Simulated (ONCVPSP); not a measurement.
# Pseudopotential generation for Se: ONCV, PBE

Task: generate the file, and judge it by its errors in other configurations, its logarithmic derivatives, its ghosts and its cutoff.

The numbers are computed with ONCVPSP 4.0.1 (PBE, scalar-relativistic, spin-unpolarised reference atom).

**1. Settings**

The settings as typed:

* element: selenium (Se, Z = 34)
* type: optimised norm-conserving Vanderbilt (ONCV)
* frozen core: [Ar]
* valence charge: 16
* reference configuration: 3d10 4s2 4p4
* partial waves: 4s: rc 1.30 bohr, ncon 4, nbas 8, qcut 4.5 1/bohr, 2 projectors, debl 2.5 Ha; 4p: rc 1.50 bohr, ncon 3, nbas 7, qcut 4.7 1/bohr, 2 projectors, debl 1.7 Ha; 3d: rc 0.70 bohr, ncon 4, nbas 9, qcut 18.6 1/bohr, 2 projectors, debl 2.1 Ha
* local potential: polynomial inside 0.55 bohr (lpopt 2, dvloc0 -1 Ha)
* core correction: not asked for

The nodes and maxima of the atom's own shells, from an earlier all-electron run, set the scale for the radii.

All-electron outer shells of the reference configuration (PBE, scalar-relativistic, ld1.x):

```json
{"shell": "3s", "level (eV)": "-213.51", "outermost node (bohr)": "0.24", "outermost maximum (bohr)": "0.50"}
{"shell": "3p", "level (eV)": "-152.98", "outermost node (bohr)": "0.21", "outermost maximum (bohr)": "0.50"}
{"shell": "3d", "level (eV)": "-53.12", "outermost node (bohr)": "–", "outermost maximum (bohr)": "0.45"}
{"shell": "4s", "level (eV)": "-17.29", "outermost node (bohr)": "0.70", "outermost maximum (bohr)": "1.51"}
{"shell": "4p", "level (eV)": "-6.51", "outermost node (bohr)": "0.74", "outermost maximum (bohr)": "1.82"}
```

**2. Generating the potential**

File Se.dat:

```
# ATOM AND REFERENCE CONFIGURATION
# atsym  z   nc   nv     iexc    psfile
  Se 34.00    5    3        4      upf
#
#   n    l    f
    1    0    2.00
    2    0    2.00
    2    1    6.00
    3    0    2.00
    3    1    6.00
    3    2   10.00
    4    0    2.00
    4    1    4.00
#
# PSEUDOPOTENTIAL AND OPTIMIZATION
# lmax
    2
#
#   l,   rc,      ep,       ncon, nbas, qcut
    0    1.30    0.00    4    8    4.50
    1    1.50    0.00    3    7    4.70
    2    0.70    0.00    4    9   18.60
#
# LOCAL POTENTIAL
# lloc, lpopt,  rc(5),   dvloc0
    4    2    0.55   -1.00
#
# VANDERBILT-KLEINMAN-BYLANDER PROJECTORs
# l, nproj, debl
    0    2    2.50
    1    2    1.70
    2    2    2.10
#
# MODEL CORE CHARGE
# icmod, fcfact, rcfact
    0    0.00    0.00
#
# LOG DERIVATIVE ANALYSIS
# epsh1, epsh2, depsh
   -3.00    5.00    0.02
#
# OUTPUT GRID
# rlmax, drl
    6.00    0.01
#
# TEST CONFIGURATIONS
# ncnf
    4
# nvcnf
#   n    l    f
    3
    3    2   10.00
    4    0    2.00
    4    1    3.00
#
    3
    3    2   10.00
    4    0    2.00
    4    1    2.00
#
    3
    3    2   10.00
    4    0    2.00
    4    1    1.00
#
    3
    3    2    9.00
    4    0    2.00
    4    1    5.00
#
```

Started as:

```
$ oncvpsp.x < Se.dat > Se.out
```

The output, Se.out (without the consistency checks and plot data):

```text
ONCVPSP  (Optimized Norm-Conservinng Vanderbilt PSeudopotential)
scalar-relativistic version 4.0.1

#   n    l    f        energy (Ha)
    1    0    2.00    -4.5955541E+02
    2    0    2.00    -5.9063462E+01
    2    1    6.00    -5.1949331E+01
    3    0    2.00    -7.8464607E+00
    3    1    6.00    -5.6219110E+00
    3    2   10.00    -1.9523039E+00
    4    0    2.00    -6.3530042E-01
    4    1    4.00    -2.3929200E-01

Reference configufation results
  iterations    24
  all-electron total energy (Ha)   -2.42996348D+03

Begin loop to  construct optimized pseudo wave functions
and semi-local pseudopoentials for all angular momenta

   Wellstate for l =  0  n =  6
     eigenvalue =   1.8647
     asymptotic potential =   2.3647
     half-point radius =  3.8085

Calculating optimized projector #   1

 for l=   0

    Fraction of norm inside rc  0.222209
    Optimizing pswf for qcut=   4.51 a_B^-1,  ecut=  10.17 Ha
    Residual kinetic energy error=  1.92D-03 Ha

    Energy error per electron        Cutoff
         Ha          eV             Ha
         0.01000     0.27211        7.78
         0.00100     0.02721       12.30
         0.00010     0.00272       84.48
         0.00001     0.00027      110.48

Calculating optimized projector #   2

 for l=   0

    Fraction of norm inside rc  0.070913
    Optimizing pswf for qcut=   4.51 a_B^-1,  ecut=  10.17 Ha
    Residual kinetic energy error=  1.01D-02 Ha

    Energy error per electron        Cutoff
         Ha          eV             Ha
         0.01000     0.27211       10.26
         0.00100     0.02721      107.75
         0.00010     0.00272      139.29
         0.00001     0.00027      175.19

   Wellstate for l =  1  n =  5
     eigenvalue =   1.4607
     asymptotic potential =   1.9607
     half-point radius =  2.9385

Calculating optimized projector #   1

 for l=   1

    Fraction of norm inside rc  0.188764
    Optimizing pswf for qcut=   4.69 a_B^-1,  ecut=  10.99 Ha
    Residual kinetic energy error=  5.58D-04 Ha

    Energy error per electron        Cutoff
         Ha          eV             Ha
         0.01000     0.27211        3.01
         0.00100     0.02721        9.87
         0.00010     0.00272       23.90
         0.00001     0.00027       66.19

Calculating optimized projector #   2

 for l=   1

    Fraction of norm inside rc  0.177364
    Optimizing pswf for qcut=   4.69 a_B^-1,  ecut=  10.99 Ha
    Residual kinetic energy error=  2.96D-03 Ha

    Energy error per electron        Cutoff
         Ha          eV             Ha
         0.01000     0.27211        7.99
         0.00100     0.02721       38.95
         0.00010     0.00272      103.44

   Wellstate for l =  2  n =  4
     eigenvalue =   0.1477
     asymptotic potential =   0.6477
     half-point radius =  9.9337

Calculating optimized projector #   1

 for l=   2

    Fraction of norm inside rc  0.667341
    Optimizing pswf for qcut=  18.61 a_B^-1,  ecut= 173.20 Ha
    Residual kinetic energy error=  4.51D-04 Ha

    Energy error per electron        Cutoff
         Ha          eV             Ha
         0.01000     0.27211      141.93
         0.00100     0.02721      163.96
         0.00010     0.00272      433.49
         0.00001     0.00027      658.92

Calculating optimized projector #   2

 for l=   2

    Fraction of norm inside rc  0.005974
    Optimizing pswf for qcut=  18.61 a_B^-1,  ecut= 173.20 Ha
    Residual kinetic energy error=  7.85D-06 Ha

    Energy error per electron        Cutoff
         Ha          eV             Ha
         0.01000     0.27211       82.46
         0.00100     0.02721      120.71
         0.00010     0.00272      148.83
         0.00001     0.00027      170.83

Construct Vanderbilt / Kleinmman-Bylander projectors

B matrix Hermiticity error, ll=   0
   1   2   -1.6350E-04

  Orthonormal projector coefficients  2.6516E+01  4.8821E+00

B matrix Hermiticity error, ll=   1
   1   2    1.1397E-04

  Orthonormal projector coefficients  1.0856E+01  1.7370E+00

B matrix Hermiticity error, ll=   2
   1   2    1.3526E-04

  Orthonormal projector coefficients -2.9848E+01 -8.0684E+00

Pseudoatom total energy -129.854074

Diagnostic tests using Vanderbilt-Kleinman-Bylander pseudopotentials
  1 or more projectors used as specified by nproj input data

   l    rcore       rmatch      e in        delta e   norm test  slope test

   0   1.3003084   1.3397886  -0.6353004  -0.0000002   1.0000659   1.0000439
   0   1.3003084   1.3397886   1.8646996   0.0000308   1.0002648   1.0002648

   1   1.5010595   1.5466349  -0.2392920   0.0000111   1.0000197   0.9999290
   1   1.5010595   1.5466349   1.4607080   0.0004904   1.0001734   1.0001734

   2   0.7021896   0.7235095  -1.9523039  -0.0000618   1.0003005   1.0003325
   2   0.7021896   0.7235095   0.1476961  -0.0000684   1.0005780   1.0005780

 Testing for bound ghosts
   n   l    E NL Schr. Eq   E Basis Diag.   E Cutoff

       0                       -3.823663    153.64  WARNING - GHOST(-)
   1   0       -0.635301       -0.615302    153.64

   2   1       -0.239281       -0.209408     97.63

   3   2       -1.952366       -1.938780    898.51

 Testing for highly-localized positive-energy ghosts
       l    <radius>/rc     E Basis Diag.   E Cutoff

       1        0.307849        2.045403     97.63  WARNING - GHOST(+)

Test configuration 0

   n   l     f        eae           eps        diff
   1   0  2.0000 -459.55540933
   2   0  2.0000  -59.06346228
   2   1  6.0000  -51.94933099
   3   0  2.0000   -7.84646070
   3   1  6.0000   -5.62191104
   3   2 10.0000   -1.95230395   -1.95236576   -6.18D-05
   4   0  2.0000   -0.63530042   -0.63530065   -2.31D-07
   4   1  4.0000   -0.23929200   -0.23928092    1.11D-05

    Total energies and differences
      AE_ref= -2.42996348D+03  AE_tst= -2.42996348D+03  dif=  0.00D+00
      PS_ref= -1.29854074D+02  PS_tst= -1.29854074D+02  dif= -3.69D-13
      PSP excitation error=  3.69D-13

Test configuration 1

   n   l     f        eae           eps        diff
   1   0  2.0000 -459.94626711
   2   0  2.0000  -59.45124352
   2   1  6.0000  -52.33751397
   3   0  2.0000   -8.23244357
   3   1  6.0000   -6.00783338
   3   2 10.0000   -2.33760164   -2.33539789    2.20D-03
   4   0  2.0000   -0.98705246   -0.98701262    3.98D-05
   4   1  3.0000   -0.56618812   -0.56617887    9.26D-06

    Total energies and differences
      AE_ref= -2.42996348D+03  AE_tst= -2.42956493D+03  dif=  3.99D-01
      PS_ref= -1.29854074D+02  PS_tst= -1.29455470D+02  dif=  3.99D-01
      PSP excitation error= -5.38D-05

Test configuration 2

   n   l     f        eae           eps        diff
   1   0  2.0000 -460.40626776
   2   0  2.0000  -59.90500246
   2   1  6.0000  -52.79205652
   3   0  2.0000   -8.68249154
   3   1  6.0000   -6.45771085
   3   2 10.0000   -2.78616712   -2.77986133    6.31D-03
   4   0  2.0000   -1.38307407   -1.38288296    1.91D-04
   4   1  2.0000   -0.93578866   -0.93571368    7.50D-05

    Total energies and differences
      AE_ref= -2.42996348D+03  AE_tst= -2.42881713D+03  dif=  1.15D+00
      PS_ref= -1.29854074D+02  PS_tst= -1.28707590D+02  dif=  1.15D+00
      PSP excitation error= -1.41D-04

Test configuration 3

   n   l     f        eae           eps        diff
   1   0  2.0000 -460.92534538
   2   0  2.0000  -60.41417354
   2   1  6.0000  -53.30244946
   3   0  2.0000   -9.18567668
   3   1  6.0000   -6.96057891
   3   2 10.0000   -3.28692252   -3.27442098    1.25D-02
   4   0  2.0000   -1.81255605   -1.81183363    7.22D-04
   4   1  1.0000   -1.33821102   -1.33775207    4.59D-04

    Total energies and differences
      AE_ref= -2.42996348D+03  AE_tst= -2.42768273D+03  dif=  2.28D+00
      PS_ref= -1.29854074D+02  PS_tst= -1.27573231D+02  dif=  2.28D+00
      PSP excitation error= -9.66D-05

Test configuration 4

   n   l     f        eae           eps        diff
   1   0  2.0000 -460.07037190
   2   0  2.0000  -59.63495537
   2   1  6.0000  -52.51654875
   3   0  2.0000   -8.29030656
   3   1  6.0000   -6.05702329
   3   2  9.0000   -2.37552695   -2.42084910   -4.53D-02
   4   0  2.0000   -0.71757610   -0.71561723    1.96D-03
   4   1  5.0000   -0.28644494   -0.28472571    1.72D-03

    Total energies and differences
      AE_ref= -2.42996348D+03  AE_tst= -2.42806456D+03  dif=  1.90D+00
      PS_ref= -1.29854074D+02  PS_tst= -1.27931708D+02  dif=  1.92D+00
      PSP excitation error= -2.34D-02
```

It took 6.7 s on 1 thread, shared host.

Partial waves on a coarse radial grid (AE all-electron, PS pseudo):

```tsv
r (bohr)	4s AE	4s PS	3d AE	3d PS
0.075	0.1025	0.0084	0.1170	0.0351
0.150	0.2369	0.0198	0.4588	0.2362
0.225	0.0248	0.0362	0.8154	0.6133
0.300	-0.2262	0.0586	1.0714	1.0184
0.375	-0.3738	0.0879	1.2099	1.2803
0.450	-0.3993	0.1247	1.2511	1.3456
0.525	-0.3311	0.1700	1.2248	1.2759
0.600	-0.2062	0.2239	1.1578	1.1670
0.675	-0.0541	0.2853	1.0688	1.0686
0.750	0.1038	0.3516	0.9707	0.9704
0.825	0.2544	0.4202	0.8712	0.8710
0.900	0.3899	0.4891	0.7752	0.7750
0.975	0.5068	0.5574	0.6853	0.6851
1.050	0.6038	0.6241	0.6028	0.6026
1.125	0.6814	0.6868	0.5282	0.5281
1.200	0.7410	0.7416	0.4615	0.4614
1.275	0.7844	0.7843	0.4024	0.4023
1.350	0.8135	0.8135	0.3502	0.3501
1.425	0.8301	0.8301	0.3044	0.3043
1.500	0.8362	0.8362	0.2642	0.2641
1.575	0.8333	0.8333	0.2291	0.2290
1.650	0.8230	0.8229	0.1984	0.1984
1.725	0.8066	0.8066	0.1718	0.1717
1.800	0.7854	0.7854	0.1486	0.1485
1.875	0.7606	0.7605	0.1284	0.1284
1.950	0.7329	0.7329	0.1109	0.1109
```

**3. The configuration tests of the same run**

The tests as a table, with energies relative to 3d10 4s2 4p4.

```csv
valence configuration,charge,ΔE all-electron (eV),error AE − PS (meV)
3d10 4s2 4p3,+1,10.845,-1.5
3d10 4s2 4p2,+2,31.194,-3.8
3d10 4s2 4p1,+3,62.062,-2.6
3d9 4s2 4p5,0,51.673,-637
```

**4. Scattering by logarithmic derivatives**

Taken from the files of the generation run. The phase is arctan(r·R′/R) of the radial function R, unwrapped, with energies in Ha. A pole is an energy at which the radial function vanishes at the test radius. The pseudo phase is shifted by a multiple of π to meet the all-electron one at the reference energy. Levels narrower than the energy grid can be missing from the poles. The last column is the largest difference on the grid between −0.5 and +0.5 Ha.

```tsv
channel	radius (bohr)	reference (Ha)	poles AE	poles PS	window around the reference with phases within 0.05 rad (Ha)	largest difference near zero (rad)
s	1.32	-0.64	none	none	the whole range	0.000
p	1.52	-0.24	3.89	2.02, 3.98	below 2.0	0.000
d	0.71	-1.95	2.85	2.85	the whole range	0.000
```

Phases (rad) along the scan:

```tsv
E (Ha)	p AE	p PS	d AE	d PS
-2.98	1.147	1.138	2.304	2.304
-2.54	1.082	1.075	2.184	2.184
-2.10	0.991	0.985	2.083	2.083
-1.66	0.852	0.848	1.998	1.998
-1.22	0.628	0.625	1.927	1.927
-0.78	0.257	0.255	1.866	1.866
-0.34	-0.255	-0.255	1.814	1.814
0.10	-0.713	-0.713	1.768	1.768
0.54	-1.006	-1.006	1.728	1.728
0.98	-1.184	-1.184	1.692	1.692
1.42	-1.298	-1.298	1.659	1.659
1.86	-1.377	-1.378	1.630	1.630
2.30	-1.435	-4.573	1.603	1.603
2.74	-1.481	-4.619	1.577	1.577
3.18	-1.519	-4.657	1.553	1.553
3.62	-1.552	-4.689	1.530	1.530
4.06	-1.582	-4.718	1.508	1.508
4.50	-1.611	-4.745	1.487	1.487
4.94	-1.639	-4.772	1.466	1.466
```

**5. Plane-wave cutoff and ghosts**

Read off the output, the cutoffs (Ha) at which the residual kinetic energy of the hardest occupied pseudo-wave falls to 1 and 0.1 mHa per electron: 164 Ha and 433 Ha.

The program's own ghost test: GHOST(-) flagged for s at -104.0 eV; GHOST(+) flagged for p at 55.7 eV.

Cutoff (Ha) at which the first wave of each channel reaches a given error (Ha per electron):

```tsv
error	s	p	d
1.0e-02	7.8	3.0	141.9
3.2e-03	9.5	7.2	154.1
1.0e-03	12.3	9.9	164.0
3.2e-04	34.0	12.3	194.3
1.0e-04	84.5	23.9	433.5
3.2e-05	100.2	55.4	608.7
1.0e-05	110.5	66.2	658.9
```

**6. Results**

```
                                                quantity                      value
  cutoffs for 1 and 0.1 mHa per electron, occupied waves          164 Ha and 433 Ha
                                            bound ghosts            s at -104.05 eV
                                          GHOST(+) flags                 p at 56 eV
                            largest test error (AE − PS)  -637 meV, for 3d9 4s2 4p5
largest phase difference near zero energy, channels read                  0.000 rad
```

In words: It has a bound ghost (s), a state that the atom doesn't have, and that rules the file out. By total energies transferability is poor: the largest error is 637 meV on 51.7 eV, for 3d9 4s2 4p5. That test lies far up in energy; among those under 40 eV, nearer to bonding, the largest error is 3.8 meV. By its cutoff, 164 Ha for the looser tolerance, it is very hard. The tighter tolerance needs 433 Ha, and converged work needs a cutoff nearer that. At the looser tolerance the 3d wave is the slowest; 4s needs 12 Ha. Near zero energy the phases of the channels with partial waves agree within 0.001 rad. The program also flags highly localised states, GHOST(+) (p). All of this concerns the isolated atom, not yet a solid.
